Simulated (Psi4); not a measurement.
# MP2/def2-SVP (density fitting, core potential, density fitting for correlation, sweep point 1) run of SnF4 (SMILES [F][Sn]([F])([F])[F])

Aim: the vertical electron affinity of SnF4 at MP2/def2-SVP (density fitting, core potential, density fitting for correlation, sweep point 1), from 2 runs. The job is set up through a Python script.

The calculation is run with Psi4 1.11.

## Step 1: The system as given

The species is SnF4 (5 atoms), meant as a singlet with charge 0. As SMILES, `[F][Sn]([F])([F])[F]`. The shape is that of a PBE0-D4/def2-TZVP optimisation.

Bond lengths: F1–Sn2 1.876 Å, Sn2–F3 1.876 Å, Sn2–F4 1.876 Å, Sn2–F5 1.876 Å. Angles: F1–Sn2–F3 109.5°, F1–Sn2–F4 109.5°, F1–Sn2–F5 109.5°, F3–Sn2–F4 109.5°, F3–Sn2–F5 109.5°, F4–Sn2–F5 109.5°.

## Step 2: A single-point energy at MP2/def2-SVP (density fitting, core potential, density fitting for correlation, sweep point 1)

Contents of run.py:

```python
import psi4

psi4.set_memory(1600000000)
psi4.set_num_threads(1)
psi4.core.set_output_file('f4sn.out', False)

mol = psi4.geometry("""
F      0.24623131    -1.64670734     3.13070927
Sn     0.01870829    -0.02777897    -0.01568473
F     -2.42905396     2.53223301     0.14758761
F     -0.90253320    -2.38823588    -2.49595027
F      3.16056694     1.39121637    -0.84508552
units bohr
symmetry c1
""")

psi4.set_options({
    'basis': 'def2-SVP',
    'reference': 'rhf',
    'puream': True,
    'scf_type': 'df',
    'num_frozen_docc': 8,
})

e, wfn = psi4.energy('mp2', molecule=mol, return_wfn=True)
print(f'total energy {e:.8f} hartree = {e * 27.211386:.5f} eV')
```

Started as:

```
$ python run.py
```

f4sn.out:

```text
[...]
    !!!  WARNING: ECP capability is in beta. Please check occupations closely.  !!!
[...]
  Running in c1 symmetry.
[...]
  Nuclear repulsion =  307.301543268567912
[...]
  Multiplicity = 1
[...]
  Nalpha       = 29
  Nbeta        = 29
[...]
    Number of basis functions: 82
[...]
   @DF-RHF iter   1:  -610.67723536723975   -2.77013e+00   8.43185e-03 DIIS/ADIIS
[...]
   @DF-RHF iter  11:  -610.85731497636698   -3.63798e-12   4.20067e-09 DIIS
[...]
    Orbital Energies [Eh]
    ---------------------
    Doubly Occupied:
       1A    -26.309099     2A    -26.309083     3A    -26.309079
       4A    -26.309074     5A     -6.009992     6A     -4.203182
       7A     -4.203182     8A     -4.203177     9A     -1.592937
      10A     -1.592923    11A     -1.592908    12A     -1.574603
      13A     -1.469280    14A     -1.469274    15A     -1.437425
      16A     -1.437405    17A     -1.437404    18A     -0.789806
      19A     -0.705459    20A     -0.705445    21A     -0.705443
      22A     -0.674450    23A     -0.674440    24A     -0.662562
      25A     -0.662558    26A     -0.662550    27A     -0.650357
      28A     -0.650344    29A     -0.650340
[...]
  @DF-RHF Final Energy:  -610.85731497636698
   => Energetics <=
    Nuclear Repulsion Energy =            307.3015432685679116
    One-Electron Energy =               -1545.0101582671788947
    Two-Electron Energy =                 626.8513000222440041
    Total Energy =                       -610.8573149763669790
[...]
 Multipole Moments:
 ------------------------------------------------------------------------------------
     Multipole            Electronic (a.u.)      Nuclear  (a.u.)        Total (a.u.)
 ------------------------------------------------------------------------------------
 L = 1.  Multiply by 2.5417464519 to convert [e a0] to [Debye]
 Dipole X            :         -0.0015311            0.0012755           -0.0002556
 Dipole Y            :          0.0015174           -0.0012756            0.0002418
 Dipole Z            :         -0.0000035            0.0000000           -0.0000034
 Magnitude           :                                                    0.0003519
[...]
```

The script printed:

```text
total energy -611.71587550 hartree = -16645.63681 eV
```

Run time: 5.4 s. Hardware: 1 thread of Intel Xeon Platinum 8375C at 2.90GHz (Ice Lake), shared host; peak memory 0.21 GiB.

## Step 3: The doublet anion

Contents of calc.py:

```python
import psi4

psi4.set_memory('1600 MB')
psi4.set_num_threads(1)
psi4.set_output_file('psi4.out', False)

molecule = psi4.geometry("""
-1 2
F      0.24623131    -1.64670734     3.13070927
Sn     0.01870829    -0.02777897    -0.01568473
F     -2.42905396     2.53223301     0.14758761
F     -0.90253320    -2.38823588    -2.49595027
F      3.16056694     1.39121637    -0.84508552
units bohr
symmetry c1
""")

psi4.set_options({
    'basis': 'def2-SVP',
    'reference': 'uhf',
    'puream': True,
    'scf_type': 'df',
    'num_frozen_docc': 8,
    'maxiter': 100,
})

e, wfn = psi4.energy("mp2", return_wfn=True)
print(f'total energy {e:.8f} hartree = {e * 27.211386:.5f} eV')
```

Started as:

```
$ python calc.py
```

psi4.out:

```text
[...]
    !!!  WARNING: ECP capability is in beta. Please check occupations closely.  !!!
[...]
  Running in c1 symmetry.
[...]
  Nuclear repulsion =  307.301543268567912
[...]
  Multiplicity = 2
[...]
  Nalpha       = 30
  Nbeta        = 29
[...]
    Number of basis functions: 82
[...]
   @DF-UHF iter   1:  -610.67628542444197   -2.76918e+00   9.02974e-03 ADIIS/DIIS
[...]
   @DF-UHF iter  13:  -610.85978023237260   -5.84350e-11   8.00749e-09 DIIS
[...]
   @S^2 Observed:                7.572323567E-01
[...]
    Orbital Energies [Eh]
    ---------------------
    Alpha Occupied:
       1A    -26.041600     2A    -26.041596     3A    -26.041593
       4A    -26.041587     5A     -5.696333     6A     -3.885085
       7A     -3.885085     8A     -3.885082     9A     -1.334781
      10A     -1.334774    11A     -1.334760    12A     -1.327577
      13A     -1.154826    14A     -1.154823    15A     -1.136116
      16A     -1.136103    17A     -1.136103    18A     -0.555656
      19A     -0.467270    20A     -0.467253    21A     -0.467249
      22A     -0.418199    23A     -0.418188    24A     -0.415217
      25A     -0.415210    26A     -0.415208    27A     -0.406891
      28A     -0.406886    29A     -0.406884    30A     -0.021152
    Alpha Virtual:
[...]
  @DF-UHF Final Energy:  -610.85978023237260
   => Energetics <=
    Nuclear Repulsion Energy =            307.3015432685679116
    One-Electron Energy =               -1561.0332868458624489
    Two-Electron Energy =                 642.8719633449219373
    Total Energy =                       -610.8597802323726000
  UHF NO Occupations:
  HONO-2 :   28  A 1.9989319
  HONO-1 :   29  A 1.9989315
  HONO-0 :   30  A 1.0000000
  LUNO+0 :   31  A 0.0010685
  LUNO+1 :   32  A 0.0010681
[...]
 Multipole Moments:
 ------------------------------------------------------------------------------------
     Multipole            Electronic (a.u.)      Nuclear  (a.u.)        Total (a.u.)
 ------------------------------------------------------------------------------------
 L = 1.  Multiply by 2.5417464519 to convert [e a0] to [Debye]
 Dipole X            :         -0.0013986            0.0012755           -0.0001230
 Dipole Y            :          0.0012448           -0.0012756           -0.0000308
 Dipole Z            :         -0.0000379            0.0000000           -0.0000379
 Magnitude           :                                                    0.0001324
[...]
```

On the terminal:

```text
total energy -611.71962266 hartree = -16645.73878 eV
```

It took 6.3 s on 1 thread of Intel Xeon Platinum 8375C at 2.90GHz (Ice Lake), shared host; peak memory 0.22 GiB.

## Step 4: Outcome

Level: MP2/def2-SVP (density fitting, core potential, density fitting for correlation, sweep point 1), 8 core orbitals frozen.

| quantity | value |
| --- | --- |
| singlet SnF4: total energy | -611.71588 Eh |
| singlet SnF4: HOMO energy (Hartree–Fock orbitals) | -17.70 eV |
| singlet SnF4: LUMO energy (Hartree–Fock orbitals) | 0.42 eV |
| singlet SnF4: HOMO–LUMO gap (Hartree–Fock orbitals) | 18.11 eV |
| singlet SnF4: correlation energy (8 core orbitals frozen) | -858.6 mEh |
| doublet anion: total energy | -611.71962 Eh |
| doublet anion: HOMO energy (Hartree–Fock orbitals) (highest over α and β) | -0.58 eV |
| doublet anion: LUMO energy (Hartree–Fock orbitals) (lowest over α and β) | 7.65 eV |
| doublet anion: correlation energy (8 core orbitals frozen) | -859.8 mEh |
| doublet anion: ⟨S²⟩ of the reference determinant | 0.757 |
| vertical electron affinity (to the doublet anion) | 0.102 eV |

**Reading.** At fixed nuclei the extra electron is bound by 0.10 eV (9.8 kJ/mol). The basis has no diffuse functions, so the error can be as large as this value.
